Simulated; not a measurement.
# YbF2 (CdI2 type): equation of state

An exercise on one series of results from a longer session: the logs are not shown, and one member is left open.

Method: DFT PBE, scalar-relativistic, plane waves, PAW.

1 further run of the same task is left out (set aside as unsound or not needed).

### The starting structure

The structure is trigonal, space group P-3m1 (No. 164). The conventional cell has a = 3.718 Å, b = 3.718 Å, c = 4.973 Å, α = 90.00°, β = 90.00°, γ = 120.00°. Yb (site symmetry -3m) is surrounded by 6 F at 2.35 Å. F (site symmetry 3m) has 3 Yb at 2.35 Å as nearest neighbours.

Structure file:

```cif
data_structure
_symmetry_space_group_name_H-M 'P 1'
_symmetry_Int_Tables_number 1
_cell_length_a 3.7181
_cell_length_b 3.7181
_cell_length_c 4.9735
_cell_angle_alpha 90.000
_cell_angle_beta 90.000
_cell_angle_gamma 120.000
_cell_volume 59.54
loop_
_atom_site_label
_atom_site_type_symbol
_atom_site_fract_x
_atom_site_fract_y
_atom_site_fract_z
_atom_site_occupancy
Yb1 Yb 0.00000 0.00000 0.00000 1
F1 F 0.33333 0.66667 0.19322 1
F2 F 0.66667 0.33333 0.80678 1
```

This cell comes from an earlier session at PBE: 19.847 Å³/atom at -0.01 GPa, on a 10×10×8 mesh.

Volume factors to run: 0.980, 1.020, 0.960, 1.040, 1.070, 1.100, 0.945.

The first run:

The input, input.yaml:

```yaml
crystal:
  lattice:
    - [3.6931035209, 0.0, 0.0]
    - [-1.8465517604, 3.1983214679, 0.0]
    - [0.0, 0.0, 4.940093162]
  atoms:
    - { symbol: Yb, position: [0.0, 0.0, 0.0] }
    - { symbol: F, position: [0.3333333333, 0.6666666667, 0.1932232822] }
    - { symbol: F, position: [0.6666666667, 0.3333333333, 0.8067767178] }
basis:
  ecutwfc: 420
  ecutrho_ratio: 4
kpoints:
  mp_grid: { grid: [10, 10, 8] }
hamiltonian:
  xc: pbe
scf:
  occupations: { method: gaussian, width: 0.05 }
output:
  forces: true
  stress: true
  eigenvalues: true
relax:
  f_tol: 0.01
  max_steps: 40
  cell: { stress_tol: 0.1, fix: [volume] }
```

Command:

```bash
> dft run input.yaml --threads 2 --pin off --max-ram 2662MiB --backend cpu --events-out ev --progress --plain --runs-dir out
```

Among the steps run: Scaling the volume by 0.980; Volume × 1.020; Volume × 0.960; Scaling the volume by 1.040; Volume × 1.070; Volume × 1.100; At 0.945 of the relaxed volume.

One of the session's tables, all rows but one given; the rest of the session is left out.

| volume (Å³/atom) | energy (meV/atom) | pressure (GPa) |
| --- | --- | --- |
| 18.756 | 0.91 | 0.34 |
| 19.053 | 0.49 | 0.20 |
| 19.450 | ? | ? |
| 19.847 | 0.00 | -0.01 |
| 20.244 | 0.04 | -0.07 |
| 20.641 | 0.17 | -0.11 |
| 21.237 | 0.55 | -0.14 |
| 21.832 | 1.04 | -0.16 |

Q: Estimate the row for volume (Å³/atom) = 19.450 from the others.

Worked estimate for «energy (meV/atom)». A straight line through the neighbours (19.053, 0.49) and (19.847, 0.00) gives 0.49 + (0.00 − 0.49) × (19.450 − 19.053) / (19.847 − 19.053) = 0.25; a parabola fitted to 4 rows on both sides gives 0.14.

The run gave: energy (meV/atom): 0.15; pressure (GPa): 0.11. In «energy (meV/atom)» the line misses by +0.10 and the parabola by -0.01.

volume (Å³/atom), energy (meV/atom) and a bar:
```
    18.76        0.9 ##########################
    19.05        0.5 ##############
    19.45        0.2 ####
    19.85        0.0 
    20.24        0.0 #
    20.64        0.2 #####
    21.24        0.5 ################
    21.83        1.0 ##############################
```

Wall time of the runs with 3 atoms in the input, where recorded: PBE single point, 22 s; PBE fixed-volume relaxation (7 runs), 14 to 29 s each. They ran on 2 threads of Arm Neoverse V2. This isn't a like-for-like benchmark. The hosts were shared with other jobs. The program was a development build.
